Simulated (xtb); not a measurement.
**doublet [C3H4BO]2+: GFN2-xTB (ddCOSMO methanol)**

Aim: a structure relaxation of doublet [C3H4BO]2+. 

The results are computed with xtb 6.7.1.

3 further runs of the same task are left out: 3 set aside as unsound or not needed.

## 1. The system as given

[C3H4BO]2+ has 9 atoms, charge +2, and is taken as a doublet. As SMILES of the parent species, `BOc1c[cH+]1`. The coordinates come from a GFN2-xTB relaxation. This is one conformer, not always the lowest. That shape belongs to the parent species and isn't relaxed for this state. The run starts from this shape.

Bond lengths: B1–O2 1.400 Å, O2–C3 1.254 Å, C3–C4 1.402 Å, C3–C5 1.395 Å, C4–C5 1.369 Å, B1–H6 1.163 Å, B1–H7 1.169 Å, C4–H8 1.071 Å, C5–H9 1.071 Å. Some angles: B1–O2–C3 126.2°, O2–C3–C4 152.5°, O2–C3–C5 148.9°, C4–C3–C5 58.6°, C3–C4–C5 60.5°, C3–C5–C4 60.9°, O2–B1–H6 114.2°, O2–B1–H7 120.2°, C3–C4–H8 151.8°, C5–C4–H8 147.8°.

## 2. A structure relaxation at GFN2-xTB (ddCOSMO methanol)

.CHRG

```
2
```

.UHF

```
1
```

struc.tmol

```
$coord
     -0.459108961978      1.666303804911      3.282775531916  b
     -0.203410120055      1.972987457677      0.667318986389  o
      0.080596819215      0.240826697322     -0.924775273608  c
      0.338695613317     -2.305957200836     -1.604774322293  c
      0.383916759479     -0.485092696191     -3.441172375682  c
     -0.691696453397      3.548905662047      4.393273089052  h
     -0.430120563226     -0.354890566205      4.171513728328  h
      0.439493604804     -4.274390418552     -1.141337887490  h
      0.541633301840     -0.008692740173     -5.402802579350  h
$end
```

On the command line:

```bash
$ xtb struc.tmol --cosmo methanol -v --gfn 2 --opt lax > out.txt 2> xtb.err
```

The log of the run:

```text
* xtb version 6.7.1
[...]
      * Solvation model:               COSMO
        Solvent                        methanol
[...]
        Solvent mass                       3.2040E+01 g/mol
[...]
          :  # basis functions                  24          :
[...]
          :  # electrons                        23          :
[...]
          :  Hamiltonian                  GFN2-xTB          :
[...]
          :  net charge                          2          :
          :  unpaired electrons                  1          :
[...]
   *** convergence criteria satisfied after 16 iterations ***
[...]
   *** GEOMETRY OPTIMIZATION CONVERGED AFTER 36 ITERATIONS ***
[...]
   *** convergence criteria satisfied after 3 iterations ***
[...]
         ::                     SUMMARY                     ::
         :::::::::::::::::::::::::::::::::::::::::::::::::::::
         :: total energy             -12.879572409516 Eh    ::
         :: total w/o Gsasa/hb       -12.863013307042 Eh    ::
         :: gradient norm              0.001023024913 Eh/a0 ::
         :: HOMO-LUMO gap              3.190939034843 eV    ::
         ::.................................................::
         :: HOMO orbital eigv.       -12.953542116303 eV    ::
         :: LUMO orbital eigv.        -9.762603081460 eV    ::
         ::.................................................::
         :: SCC energy               -13.100679670390 Eh    ::
         :: -> isotropic ES            0.433605456880 Eh    ::
         :: -> anisotropic ES         -0.034163012057 Eh    ::
         :: -> anisotropic XC          0.010637861683 Eh    ::
         :: -> dispersion             -0.002714631042 Eh    ::
         :: -> Gsolv                  -0.372262834827 Eh    ::
         ::    -> Gelec               -0.355703732353 Eh    ::
[...]
        12        1.0000           -0.4760339             -12.9535 (HOMO)
        13                         -0.3587691              -9.7626 (LUMO)
[...]
     #   Z          covCN         q      C6AA      α(0)
     1   5 b        2.649     0.294    17.310     7.012
     2   8 o        1.644     0.171    12.480     4.769
     3   6 c        2.823     0.288    22.133     7.709
     4   6 c        2.887     0.085    26.099     8.376
     5   6 c        2.887     0.086    26.094     8.375
     6   1 h        0.927     0.306     0.691     1.300
     7   1 h        0.927     0.305     0.693     1.302
     8   1 h        0.926     0.233     0.946     1.521
     9   1 h        0.926     0.233     0.946     1.521
[...]
     #   Z sym  total        # sym  WBO       # sym  WBO       # sym  WBO
 ---------------------------------------------------------------------------
     1   5 b    3.197 --     2 o    1.576     7 h    0.705     6 h    0.704
     2   8 o    3.058 --     1 b    1.576     3 c    1.332
     3   6 c    3.889 --     2 o    1.332     5 c    1.218     4 c    1.216
     4   6 c    3.803 --     5 c    1.496     3 c    1.216     8 h    0.918
     5   6 c    3.805 --     4 c    1.496     3 c    1.218     9 h    0.917
     6   1 h    0.866 --     1 b    0.704
     7   1 h    0.867 --     1 b    0.705
     8   1 h    0.946 --     4 c    0.918
     9   1 h    0.946 --     5 c    0.917
 ---------------------------------------------------------------------------
[...]
molecular dipole:
                 x           y           z       tot (Debye)
 q only:       -0.285       0.842       1.570
   full:       -0.243       0.717       1.335       3.900
molecular quadrupole (traceless):
[...]
          | TOTAL ENERGY              -12.879572409516 Eh   |
          | GRADIENT NORM               0.001023024913 Eh/α |
          | HOMO-LUMO GAP               3.190939034843 eV   |
           -------------------------------------------------
[...]
```

Standard error:

```text
normal termination of xtb
```

Run time: 1.9 s. Hardware: 1 thread of Intel Xeon Platinum 8375C at 2.90GHz (Ice Lake), shared host.

Steps, from the record of the run:

```tsv
step	energy from the first frame kept (eV)
0	0.0000
2	-0.4832
4	-0.5656
6	-0.5051
8	-0.6473
10	-0.6806
12	-0.7005
14	-0.7205
16	-0.7408
18	-0.7897
20	-0.8317
22	-0.9268
24	-0.9689
26	-0.9714
28	-0.9983
30	-1.0161
32	-1.0284
34	-1.0304
35	-1.0305
```

After the run. Bond lengths: B1–O2 1.245 Å, O2–C3 1.244 Å, C3–C4 1.400 Å, C3–C5 1.400 Å, C4–C5 1.368 Å, B1–H6 1.200 Å, B1–H7 1.199 Å, C4–H8 1.072 Å, C5–H9 1.072 Å. Some angles: B1–O2–C3 179.4°, O2–C3–C4 150.3°, O2–C3–C5 151.2°, C4–C3–C5 58.5°, C3–C4–C5 60.7°, C3–C5–C4 60.8°, O2–B1–H6 129.6°, O2–B1–H7 130.1°, C3–C4–H8 149.0°, C5–C4–H8 150.3°.

## 3. What came out

At GFN2-xTB (ddCOSMO methanol):

| quantity | value |
| --- | --- |
| total energy at the end | -12.87957 Eh |
| HOMO energy (partly filled) | -12.95 eV |
| LUMO energy | -9.76 eV |
| dispersion energy | -7.13 kJ/mol |
| solvent term in the energy | -977.4 kJ/mol |
| mean polarisability (D4 model) | 41.9 bohr³ |

In words: At the final geometry: Bond lengths: B1–O2 1.245 Å, O2–C3 1.244 Å, C3–C4 1.400 Å, C3–C5 1.400 Å, C4–C5 1.368 Å, B1–H6 1.200 Å, B1–H7 1.199 Å, C4–H8 1.072 Å, C5–H9 1.072 Å. Some angles: B1–O2–C3 179.4°, O2–C3–C4 150.3°, O2–C3–C5 151.2°, C4–C3–C5 58.5°, C3–C4–C5 60.7°, C3–C5–C4 60.8°, O2–B1–H6 129.6°, O2–B1–H7 130.1°, C3–C4–H8 149.0°, C5–C4–H8 150.3°. The optimisation took 36 steps and changed the energy by -1.031 eV.
